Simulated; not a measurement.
# Al2Cu3: properties of a relaxed candidate, part 2 of 3

Aim: for this structure of Al2Cu3, compute bands, density of states and charges, tighten the relaxation and test it by its phonons.

DFT PBE, scalar-relativistic, plane waves, PAW. Earlier steps stand in the parts before.

## Step 3: A stricter relaxation, on the response runs' mesh and smearing

File input.yaml:

```yaml
crystal:
  lattice:
    - [4.5289412, -2.264824, 0.0]
    - [4.5289412, 2.264824, 0.0]
    - [-2.3695492, 0.0, 6.3723972]
  atoms:
    - { symbol: Al, position: [0.078488, 0.720691, 0.045483] }
    - { symbol: Al, position: [0.720691, 0.078488, 0.545483] }
    - { symbol: Al, position: [0.279309, 0.921512, 0.454517] }
    - { symbol: Al, position: [0.921512, 0.279309, 0.954517] }
    - { symbol: Cu, position: [0.127697, 0.470945, 0.349351] }
    - { symbol: Cu, position: [0.470945, 0.127697, 0.849351] }
    - { symbol: Cu, position: [0.529055, 0.872303, 0.150649] }
    - { symbol: Cu, position: [0.872303, 0.529055, 0.650649] }
    - { symbol: Cu, position: [0.672154, 0.327846, 0.25] }
    - { symbol: Cu, position: [0.327846, 0.672154, 0.75] }
basis:
  ecutwfc: 420
kpoints:
  mp_grid: { grid: [10, 10, 6] }
hamiltonian:
  xc: pbe
scf:
  occupations: { method: fermi_dirac, width: 0.15 }
output:
  forces: true
  stress: true
  eigenvalues: true
relax:
  adjacent_minimum: "off"
  f_tol: 0.001
  max_steps: 60
  cell: { stress_tol: 0.01 }
```

The run is started by

```sh
$ dft run input.yaml --threads 4 --pin off --max-ram 8192MiB --backend cpu --events-out ev --progress --plain --runs-dir out
```

The program printed:

```text
Warning: RAYON_NUM_THREADS=4 ignored (pool sized by the plan → 4); use --threads N
band count auto-derived: 77 (N_el = 126.0; filled up to band 63; 76 by the electrons, moments and atoms)
Engine: dft, x86_64-unknown-linux-gnu
Pseudopotentials: kind: paw
Pseudopotential: Al, paw, valence charge 3, recommended cutoff 420 eV (normal), Al.paw
Pseudopotential: Cu, paw, valence charge 19, recommended cutoff 420 eV (normal), Cu.paw
Functional definition: PBE
  parameter kappa = 0.804
  parameter beta = 0.06672455060314922
  exchange = pbe_x(kappa = kappa, mu = beta*pi^2/3)
  correlation = pbe_c(beta = beta)
Crystal: 10 atoms, lattice volume = 130.727 Å³
Basis set: ecut = 420 eV, 2575 PW (Γ), exchange–correlation on 72×72×96 points (8 copies of the dense FFT grid, shifted against one another)
Bands: 77, of which v1, the nominal top of the filled ones, is band 63 counted from 1 (62 counted from 0)
Symmetry: 4 space group operations
Space group: C2/c (ITA 15), of the structure as read, at distance tolerance 5.1e-5 Å
k-points: 172 of 600
Non-local potential: Al, projectors of the file, l = 0: 2, l = 1: 2, l = 2: 1
Non-local potential: Cu, projectors of the file, l = 0: 3, l = 1: 2, l = 2: 3, l = 3: 1
PAW form: soft (Blöchl's): semilocal exchange-correlation on the pseudo side does not see the compensation charge
PAW one-centre angular grid: Al, 110 points (default); XC on 64 Gauss nodes
PAW one-centre angular grid: Cu, 590 points (default); XC on 64 Gauss nodes
Initial density: superposition of atomic densities (neutral atoms: chi_scale 0, normalization atom), corrected by the library's trained network
Initial wavefunctions: pseudopotential atomic-orbital guess
Functional: x = pbe(κ = 0.804, μ = 0.2195149727645171), c = pbe(β = 0.06672455060314922)
SCF iter   1: F=—  HF=-41903.137907 eV  |F-HF|=—  |Δ(HF+E_count)|=         —  Δρ=2.35e-3  dr2=4.55e-3  ethr=1.77e-3  ⟨swp⟩=5.8  Hψ=50197  notcnv=0  defer=105
preconditioner: auto → Kerker (q_TF=auto, 2.712 Å⁻¹)  [metal: Δε(μ)=0.008 eV  Ē_g=8.100 eV  σ=0.150 eV  W_gap=0.01  n_scr=36 (ndim 8)  ℏωp=28.7 eV  f_vac=0.000  D(μ)=2.26/eV (n_scr^D=14)]
SCF iter   2: F=—  HF=-41903.137769 eV  |F-HF|=—  |Δ(HF+E_count)|=   1.37e-4  Δρ=1.12e-3  dr2=1.17e-3  ethr=3.61e-6  ⟨swp⟩=2.6  Hψ=22908  notcnv=0  defer=106
SCF iter   3: F=—  HF=-41903.137781 eV  |F-HF|=—  |Δ(HF+E_count)|=   1.11e-5  Δρ=6.16e-4  dr2=4.56e-4  ethr=9.28e-7  ⟨swp⟩=2.6  Hψ=20211  notcnv=0  defer=106
SCF iter   4: F=—  HF=-41903.137724 eV  |F-HF|=—  |Δ(HF+E_count)|=   5.61e-5  Δρ=1.19e-4  dr2=3.02e-5  ethr=3.62e-7  ⟨swp⟩=2.2  Hψ=19129  notcnv=0  defer=106
SCF iter   5: F=—  HF=-41903.137711 eV  |F-HF|=—  |Δ(HF+E_count)|=   1.31e-5  Δρ=1.34e-4  dr2=1.47e-5  ethr=2.39e-8  ⟨swp⟩=2.0  Hψ=19433  notcnv=0  defer=106
SCF iter   6: F=—  HF=-41903.137709 eV  |F-HF|=—  |Δ(HF+E_count)|=   2.73e-6  Δρ=3.95e-5  dr2=1.39e-6  ethr=1.17e-8  ⟨swp⟩=2.0  Hψ=22688  notcnv=0  defer=106
SCF iter   7: F=—  HF=-41903.137708 eV  |F-HF|=—  |Δ(HF+E_count)|=   2.55e-7  Δρ=1.01e-5  dr2=1.30e-7  ethr=1.10e-9  ⟨swp⟩=2.0  Hψ=18673  notcnv=0  defer=106
SCF iter   8: F=-41903.137708 eV  HF=-41903.137708 eV  |F-HF|=2.56e-8  |Δ(HF+E_count)|=   3.73e-9  Δρ=3.86e-6  dr2=1.90e-8  ethr=7.94e-11  ⟨swp⟩=7.4  Hψ=45122  notcnv=0
SCF 1 converged in 8 iterations: F = -41903.137708 eV  dr2 = 1.90e-8
relax step   1: F+E_penalty+E_count = -41903.13770836 eV  Δ(F+E_penalty+E_count) = +0.000e0 eV  max|allowed force component| = 4.719e-3 eV/Å  Δτ_max = 0.0000 Å  P = +0.042 GPa  Ω = 130.727 Å³  (8 SCF iters, dr2 threshold 1.00e-7 eV, accepted)
Crystal: 10 atoms, lattice volume = 130.758 Å³
Initial density: handed on by an earlier stage of this run
Initial wavefunctions: those handed on with the density
iter 1 solved again at ethr=1.07e-8 eV; its pass at ethr=3.10e-3 eV (dr2=1.35e-5 eV) is discarded
SCF iter   1: F=—  HF=-41903.137837 eV  |F-HF|=—  |Δ(HF+E_count)|=         —  Δρ=1.14e-4  dr2=1.27e-5  ethr=1.07e-8  ⟨swp⟩=2.5  Hψ=52764  notcnv=0
preconditioner: auto → Kerker (q_TF=auto, 2.711 Å⁻¹)  [metal: Δε(μ)=0.016 eV  Ē_g=8.100 eV  σ=0.150 eV  W_gap=0.03  n_scr=36 (ndim 8)  ℏωp=28.7 eV  f_vac=0.000  D(μ)=2.26/eV (n_scr^D=14)]
SCF iter   2: F=—  HF=-41903.137825 eV  |F-HF|=—  |Δ(HF+E_count)|=   1.19e-5  Δρ=5.19e-5  dr2=3.06e-6  ethr=1.01e-8  ⟨swp⟩=2.0  Hψ=19366  notcnv=0
SCF iter   3: F=—  HF=-41903.137824 eV  |F-HF|=—  |Δ(HF+E_count)|=   8.74e-7  Δρ=2.90e-5  dr2=9.02e-7  ethr=2.43e-9  ⟨swp⟩=2.0  Hψ=19007  notcnv=0
iter 4 did not close the SCF: its close was put off for the readings that it lacked (scf_convergence_deferred on its scf_iter line)
SCF iter   4: F=-41903.137824 eV  HF=-41903.137824 eV  |F-HF|=6.66e-9  |Δ(HF+E_count)|=   1.95e-7  Δρ=6.64e-6  dr2=3.82e-8  ethr=7.16e-10  ⟨swp⟩=2.0  Hψ=18745  notcnv=0
iter 5 did not close the SCF: its close was put off for the readings that it lacked (scf_convergence_deferred on its scf_iter line)
SCF iter   5: F=-41903.137824 eV  HF=-41903.137824 eV  |F-HF|=4.51e-10  |Δ(HF+E_count)|=   3.12e-9  Δρ=1.01e-6  dr2=1.13e-9  ethr=3.03e-11  ⟨swp⟩=2.6  Hψ=19991  notcnv=0
SCF iter   6: F=-41903.137824 eV  HF=-41903.137824 eV  |F-HF|=1.67e-10  |Δ(HF+E_count)|=  6.33e-10  Δρ=4.62e-7  dr2=2.20e-10  ethr=1.00e-12  ⟨swp⟩=1.8  Hψ=34397  notcnv=0
SCF 2 converged in 6 iterations: F = -41903.137824 eV  dr2 = 2.20e-10
relax step   2: F+E_penalty+E_count = -41903.13782374 eV  Δ(F+E_penalty+E_count) = -1.154e-4 eV  max|allowed force component| = 3.852e-3 eV/Å  Δτ_max = 0.0005 Å  P = +0.010 GPa  Ω = 130.758 Å³  energy of the carried Pulay correction = -1.593e-5 eV  (6 SCF iters, dr2 threshold 1.16e-7 eV, accepted)
Crystal: 10 atoms, lattice volume = 130.764 Å³
iter 1 solved again at ethr=2.80e-8 eV; its pass at ethr=3.10e-3 eV (dr2=3.53e-5 eV) is discarded
SCF iter   1: F=—  HF=-41903.137919 eV  |F-HF|=—  |Δ(HF+E_count)|=         —  Δρ=1.87e-4  dr2=3.53e-5  ethr=2.80e-8  ⟨swp⟩=2.0  Hψ=52505  notcnv=0
preconditioner: auto → Kerker (q_TF=auto, 2.711 Å⁻¹)  [metal: Δε(μ)=0.008 eV  Ē_g=8.099 eV  σ=0.150 eV  W_gap=0.01  n_scr=36 (ndim 8)  ℏωp=28.7 eV  f_vac=0.000  D(μ)=2.27/eV (n_scr^D=14)]
SCF iter   2: F=—  HF=-41903.137917 eV  |F-HF|=—  |Δ(HF+E_count)|=   2.21e-6  Δρ=1.07e-4  dr2=1.30e-5  ethr=2.80e-8  ⟨swp⟩=1.0  Hψ=13244  notcnv=0
SCF iter   3: F=—  HF=-41903.137893 eV  |F-HF|=—  |Δ(HF+E_count)|=   2.33e-5  Δρ=2.75e-5  dr2=6.41e-7  ethr=1.03e-8  ⟨swp⟩=2.0  Hψ=19575  notcnv=0
SCF iter   4: F=—  HF=-41903.137893 eV  |F-HF|=—  |Δ(HF+E_count)|=   1.70e-7  Δρ=9.81e-6  dr2=1.10e-7  ethr=5.08e-10  ⟨swp⟩=2.0  Hψ=19212  notcnv=0
iter 5 did not close the SCF: its close was put off for the readings that it lacked (scf_convergence_deferred on its scf_iter line)
SCF iter   5: F=-41903.137893 eV  HF=-41903.137893 eV  |F-HF|=8.61e-9  |Δ(HF+E_count)|=   1.79e-8  Δρ=2.81e-6  dr2=9.51e-9  ethr=8.76e-11  ⟨swp⟩=1.9  Hψ=19296  notcnv=0
SCF iter   6: F=-41903.137893 eV  HF=-41903.137893 eV  |F-HF|=1.89e-10  |Δ(HF+E_count)|=   2.14e-9  Δρ=3.35e-7  dr2=2.31e-10  ethr=7.55e-12  ⟨swp⟩=2.4  Hψ=38742  notcnv=0
SCF 3 converged in 6 iterations: F = -41903.137893 eV  dr2 = 2.31e-10
relax step   3: F+E_penalty+E_count = -41903.13789327 eV  Δ(F+E_penalty+E_count) = -6.952e-5 eV  max|allowed force component| = 2.112e-3 eV/Å  Δτ_max = 0.0015 Å  P = +0.003 GPa  Ω = 130.764 Å³  energy of the carried Pulay correction = -1.883e-5 eV  (6 SCF iters, dr2 threshold 2.02e-8 eV, accepted)
[... 10 lines left out ...]
relax step   4: F+E_penalty+E_count = -41903.13789495 eV  Δ(F+E_penalty+E_count) = -1.690e-6 eV  max|allowed force component| = 5.891e-4 eV/Å  Δτ_max = 0.0011 Å  P = -0.008 GPa  Ω = 130.776 Å³  energy of the carried Pulay correction = -2.499e-5 eV  (6 SCF iters, dr2 threshold 5.54e-10 eV, accepted)
[... 10 lines left out ...]
relax step   5: F+E_penalty+E_count = -41903.13789992 eV  Δ(F+E_penalty+E_count) = -4.965e-6 eV  max|allowed force component| = 6.567e-5 eV/Å  Δτ_max = 0.0001 Å  P = -0.000 GPa  Ω = 130.767 Å³  energy of the carried Pulay correction = -2.064e-5 eV  (6 SCF iters, dr2 threshold 4.02e-10 eV, accepted)
Initial wavefunctions: pseudopotential atomic-orbital guess (no wavefunctions were taken with the density)
iter 1 solved again at ethr=1.05e-7 eV; its pass at ethr=3.10e-3 eV (dr2=1.33e-4 eV) is discarded
SCF iter   1: F=—  HF=-41903.137925 eV  |F-HF|=—  |Δ(HF+E_count)|=         —  Δρ=5.76e-5  dr2=9.11e-8  ethr=1.05e-7  ⟨swp⟩=3.0  Hψ=77945  notcnv=0
SCF iter   2: F=—  HF=-41903.137919 eV  |F-HF|=—  |Δ(HF+E_count)|=   5.38e-6  Δρ=2.93e-5  dr2=2.34e-8  ethr=7.23e-11  ⟨swp⟩=2.1  Hψ=24390  notcnv=0
SCF iter   3: F=—  HF=-41903.137922 eV  |F-HF|=—  |Δ(HF+E_count)|=   2.53e-6  Δρ=8.68e-7  dr2=2.98e-10  ethr=1.86e-11  ⟨swp⟩=1.0  Hψ=13244  notcnv=0
SCF iter   4: F=—  HF=-41903.137922 eV  |F-HF|=—  |Δ(HF+E_count)|=  9.24e-10  Δρ=2.37e-7  dr2=3.56e-11  ethr=1.00e-12  ⟨swp⟩=2.1  Hψ=18307  notcnv=0
SCF iter   5: F=—  HF=-41903.137922 eV  |F-HF|=—  |Δ(HF+E_count)|=    0.00e0  Δρ=8.60e-8  dr2=4.01e-12  ethr=1.00e-12  ⟨swp⟩=1.0  Hψ=13244  notcnv=0
iter 6 did not close the SCF: its close was put off for the readings that it lacked (scf_convergence_deferred on its scf_iter line)
SCF iter   6: F=-41903.137922 eV  HF=-41903.137922 eV  |F-HF|=1.46e-11  |Δ(HF+E_count)|=    0.00e0  Δρ=1.63e-8  dr2=3.25e-13  ethr=1.00e-12  ⟨swp⟩=1.0  Hψ=13244  notcnv=0
iter 7 did not close the SCF: its close was put off for the readings that it lacked (scf_convergence_deferred on its scf_iter line)
SCF iter   7: F=-41903.137922 eV  HF=-41903.137922 eV  |F-HF|=1.46e-11  |Δ(HF+E_count)|=    0.00e0  Δρ=7.47e-9  dr2=4.81e-14  ethr=1.00e-12  ⟨swp⟩=1.0  Hψ=13244  notcnv=0
iter 8 did not close the SCF: its close was put off for the readings that it lacked (scf_convergence_deferred on its scf_iter line)
SCF iter   8: F=-41903.137922 eV  HF=-41903.137922 eV  |F-HF|=1.46e-11  |Δ(HF+E_count)|=    0.00e0  Δρ=2.38e-9  dr2=6.63e-15  ethr=1.00e-12  ⟨swp⟩=1.0  Hψ=13244  notcnv=0
iter 9 did not close the SCF: its close was put off for the readings that it lacked (scf_convergence_deferred on its scf_iter line)
SCF iter   9: F=-41903.137922 eV  HF=-41903.137922 eV  |F-HF|=0.00e0  |Δ(HF+E_count)|=    0.00e0  Δρ=5.68e-10  dr2=4.31e-16  ethr=1.00e-12  ⟨swp⟩=1.0  Hψ=13244  notcnv=0
SCF iter  10: F=-41903.137922 eV  HF=-41903.137922 eV  |F-HF|=0.00e0  |Δ(HF+E_count)|=    0.00e0  Δρ=2.08e-10  dr2=4.55e-17  ethr=1.00e-12  ⟨swp⟩=1.2  Hψ=27572  notcnv=0
SCF 6 converged in 10 iterations: F = -41903.137922 eV  dr2 = 4.55e-17
relax step   6: F+E_penalty+E_count = -41903.13792180 eV  Δ(F+E_penalty+E_count) = -2.188e-5 eV  max|allowed force component| = 5.799e-5 eV/Å  Δτ_max = 0.0000 Å  P = -0.000 GPa  Ω = 130.767 Å³  stress off target by 2.41e-3 GPa  SCF on the basis re-selected at this cell (its energy is not comparable with the rows above)  (10 SCF iters)
basis re-selected at this cell: Δ(F+E_penalty+E_count) = -2.188e-5 eV, ΔP = -0.000 GPa vs the last step (what re-selecting the basis moved, of the pressure what is left beyond the Pulay correction that the steps carried, after the strain that the cell walked since its last selection, with what the two solves' SCF thresholds leave and, on support functions, any second-order correction that the steps lacked; it is no measure of the basis error at this ecutwfc). This SCF's stress stands 2.41e-3 GPa from its target on what of the cell is left free (relax.cell.stress_tol is 1.00e-2 GPa) and its largest allowed force component is 5.80e-5 eV/Å (relax.f_tol is 1.00e-3 eV/Å): within both
SCF converged after 10 iterations
Free energy (F): -41903.137922 eV
Harris-Foulkes:  -41903.137922 eV  (|F-HF|=0.00e0)
Internal energy: -41902.965536 eV  (E = F + TS)
E sigma→0 (E₀):  -41903.051729 eV
Entropy (-TS):   -0.172386 eV (-17.239 meV/atom)
Fermi energy:    13.440082 eV
--- Per-component energies (eV) ---
  E_band       = -2509.727169
  E_kinetic    = 1893.797844
  E_local      = -30803.544703  (includes V_loc(G=0)·N_el)
  E_nonlocal   = 2369.502358
  E_hartree    = 13778.460054
  E_xc         = -699.784450
  E_vxc        = -813.986988  (∫ρ·V_xc dr)
  E_paw        = -11839.420840  (= ΣΔE_a)
  E_vpaw       = -2712.417418  (= ΣTr[D̂ρ^β])
  E_aug_tail   = 0.001630  (compensation charges beyond the density's cutoff)
  E_ewald      = -16601.977430
  E_smearing   = -0.172386  (= −TS)
  E_closure    = -0.000000  (closes the sum)
  Σ components = -41903.137922   (vs F -41903.137922, Δ=0.00e0)
--- Forces (eV/Å), atoms counted from 1 ---
  atom   1  Al     0.00001468    -0.00002267    -0.00005799
  atom   2  Al     0.00001468     0.00002267    -0.00005799
  atom   3  Al    -0.00001468    -0.00002267     0.00005799
  atom   4  Al    -0.00001468     0.00002267     0.00005799
  atom   5  Cu    -0.00005067    -0.00000872    -0.00000157
  atom   6  Cu    -0.00005067     0.00000872    -0.00000157
  atom   7  Cu     0.00005067    -0.00000872     0.00000157
  atom   8  Cu     0.00005067     0.00000872     0.00000157
  atom   9  Cu     0.00000000    -0.00000440    -0.00000000
  atom  10  Cu     0.00000000     0.00000440     0.00000000
  max |Σ_I F_I| component: 0.00e0 eV/Å
--- Stress (GPa, compression-positive) ---
        0.001304       0.000000      -0.001901
        0.000000      -0.001453      -0.000000
       -0.001901      -0.000000      -0.000867
  P = ⅓ Tr σ = -0.0003 GPa (-0.003 kbar)
--- Band table (eV; the first three rows and the last of 172) ---
  k-point 0: bands = ["-99.8820", "-99.8819", "-99.8269", "-99.8253", "-99.8240", "-99.8223", "-57.2856", "-57.2855", "-57.2768", "-57.2752", "-57.2421", "-57.2392", "-57.2285", "-57.2231", "-57.1989", "-57.1902", "-57.1882", "-57.1873", "-57.1793", "-57.1657", "-57.1566", "-57.1483", "-57.1470", "-57.1365", "2.5798", "5.8803", "6.2358", "7.9702", "8.3197", "8.7423", "8.8487", "8.8729", "8.9978", "9.0247", "9.1553", "9.2374", "9.2659", "9.3390", "9.5159", "9.5160", "9.6537", "9.7365", "9.7438", "9.7781", "9.9359", "9.9807", "10.1516", "10.1632", "10.2741", "10.2780", "10.2948", "10.3386", "10.4495", "10.5695", "10.5734", "10.7005", "10.7669", "10.9079", "11.7481", "12.4837", "12.8193", "12.8205", "13.1233", "13.3525", "13.7536", "15.1711", "15.3914", "15.4096", "15.4235", "17.6033", "17.7030", "17.8255", "17.9658", "18.6738", "19.0414", "19.2225", "19.3747"]
  k-point 1: bands = ["-99.8820", "-99.8820", "-99.8268", "-99.8255", "-99.8238", "-99.8224", "-57.2856", "-57.2855", "-57.2767", "-57.2753", "-57.2419", "-57.2395", "-57.2281", "-57.2235", "-57.1989", "-57.1928", "-57.1875", "-57.1839", "-57.1797", "-57.1668", "-57.1563", "-57.1503", "-57.1448", "-57.1368", "2.6837", "5.0552", "7.0856", "8.0177", "8.3102", "8.6593", "8.7901", "8.9016", "8.9565", "9.0287", "9.1180", "9.2549", "9.3076", "9.3769", "9.5057", "9.5150", "9.6569", "9.6583", "9.7404", "9.8599", "9.9919", "10.0080", "10.0633", "10.1488", "10.1850", "10.2678", "10.3026", "10.4097", "10.4577", "10.4870", "10.7082", "10.7099", "10.8944", "11.0636", "11.6433", "12.3607", "12.4925", "12.9832", "13.4299", "13.6092", "13.8898", "14.9101", "15.0348", "15.3588", "16.0284", "16.5445", "16.8488", "16.9941", "17.9646", "18.0148", "19.5138", "19.8736", "20.0053"]
  k-point 2: bands = ["-99.8820", "-99.8820", "-99.8266", "-99.8259", "-99.8233", "-99.8226", "-57.2856", "-57.2855", "-57.2764", "-57.2756", "-57.2415", "-57.2401", "-57.2271", "-57.2244", "-57.1986", "-57.1957", "-57.1856", "-57.1815", "-57.1787", "-57.1697", "-57.1554", "-57.1524", "-57.1421", "-57.1380", "2.9933", "4.1983", "7.8291", "8.2314", "8.2357", "8.6047", "8.7654", "8.8095", "8.9274", "9.0139", "9.1555", "9.2513", "9.3020", "9.3455", "9.4664", "9.4880", "9.5848", "9.6118", "9.8129", "9.9377", "10.0359", "10.0806", "10.1022", "10.1898", "10.2055", "10.2272", "10.3238", "10.3774", "10.3977", "10.4901", "10.6761", "10.6926", "11.2629", "11.4568", "11.5751", "12.0819", "12.1710", "13.5059", "13.7281", "13.9020", "14.2232", "14.2578", "14.7281", "14.9089", "15.6827", "15.9515", "16.6080", "16.6137", "17.2202", "17.3525", "19.5634", "19.9226", "21.3548"]
  k-point 171: bands = ["-99.8819", "-99.8819", "-99.8263", "-99.8263", "-99.8229", "-99.8229", "-57.2848", "-57.2848", "-57.2751", "-57.2751", "-57.2405", "-57.2405", "-57.2263", "-57.2263", "-57.1932", "-57.1932", "-57.1843", "-57.1843", "-57.1712", "-57.1712", "-57.1613", "-57.1613", "-57.1403", "-57.1403", "4.5498", "4.5498", "6.2810", "6.2810", "8.1727", "8.1727", "8.8054", "8.8054", "8.9794", "8.9794", "9.1619", "9.1619", "9.2375", "9.2375", "9.3171", "9.3171", "9.6511", "9.6511", "9.9201", "9.9201", "9.9615", "9.9615", "10.1501", "10.1501", "10.1782", "10.1782", "10.2098", "10.2098", "10.4571", "10.4571", "10.6861", "10.6861", "10.9150", "10.9150", "11.9047", "11.9047", "12.0275", "12.0275", "12.8385", "12.8385", "16.3713", "16.3713", "17.6382", "17.6382", "18.0702", "18.0702", "18.2993", "18.2993", "19.4781", "19.4781", "19.6530", "19.6530", "20.6220"]
--- Relaxed structure (5 steps of the walk, 5 accepted, 1 SCFs on fresh bases) ---
  F+E_penalty+E_count = -41903.13792180 eV   max|allowed force component| = 5.799e-5 eV/Å   (the final SCF, on the basis selected at the relaxed cell)
  cell:  # Å, volume = 130.7671 Å³
    - [4.535500836809816, -2.264792645466296, 0.0005356757639012438]
    - [4.535500836809816, 2.264792645466296, 0.0005356757639012427]
    - [-2.372227495628346, -1.6513387607075538e-18, 6.364960231372614]
  atoms:
    - { symbol: Al, position: [0.07776288021104007, 0.7210377152298578, 0.04531861039656791] }
    - { symbol: Al, position: [0.7210377152298578, 0.07776288021104003, 0.5453186103965679] }
    - { symbol: Al, position: [0.2789622847701424, 0.9222371197889601, 0.45468138960343213] }
    - { symbol: Al, position: [0.92223711978896, 0.27896228477014234, 0.9546813896034321] }
    - { symbol: Cu, position: [0.12798192660743635, 0.4711600158919821, 0.3494772078336471] }
    - { symbol: Cu, position: [0.471160015891982, 0.1279819266074363, 0.849477207833647] }
    - { symbol: Cu, position: [0.528839984108018, 0.8720180733925638, 0.1505227921663529] }
    - { symbol: Cu, position: [0.8720180733925639, 0.5288399841080181, 0.650522792166353] }
    - { symbol: Cu, position: [0.6718540347758918, 0.3281459652241083, 0.25000000000000006] }
    - { symbol: Cu, position: [0.3281459652241083, 0.6718540347758918, 0.7499999999999999] }
```

Wall time 2.9 min (4 threads of Intel Xeon Platinum 8259CL at 2.50GHz (Skylake/Cascade Lake), shared host); peak memory 1.5 GiB.

Relaxation path:

| step | E - E(step 1) (eV/cell) | largest force component (eV/Å) | pressure (GPa) | volume (Å³) |
| --- | --- | --- | --- | --- |
| 1 | 0.0000 | 0.0047 | 0.04 | 130.73 |
| 2 | -0.0001 | 0.0039 | 0.01 | 130.76 |
| 3 | -0.0002 | 0.0021 | 0.00 | 130.76 |
| 4 | -0.0002 | 0.0006 | -0.01 | 130.78 |
| 5 | -0.0002 | 0.0001 | 0.00 | 130.77 |
| 6 | -0.0002 | 0.0001 | 0.00 | 130.77 |

Step 1 is the start. Step 6 repeats the geometry before it on a plane-wave basis chosen anew for that cell, so its energy need not be comparable with the rows above.

Lengths and angles in the start's conventional setting:

|  | before | after | change |
| --- | --- | --- | --- |
| a (Å) | 9.058 | 9.071 | +0.1 % |
| b (Å) | 4.530 | 4.530 | 0.0 % |
| c (Å) | 6.799 | 6.793 | -0.1 % |
| β (°) | 110.40 | 110.43 | 0.0 % |
| volume (Å³/atom) | 13.07 | 13.08 | 0.0 % |
| shortest distance (Å) | 2.567 | 2.568 | 0.0 % |
| space group (0.01 Å) | C2/c | C2/c | same |

The run keeps the 4 symmetry operations of the start, so it could not have lowered the symmetry.

(Part 2 of 3 ends here.)
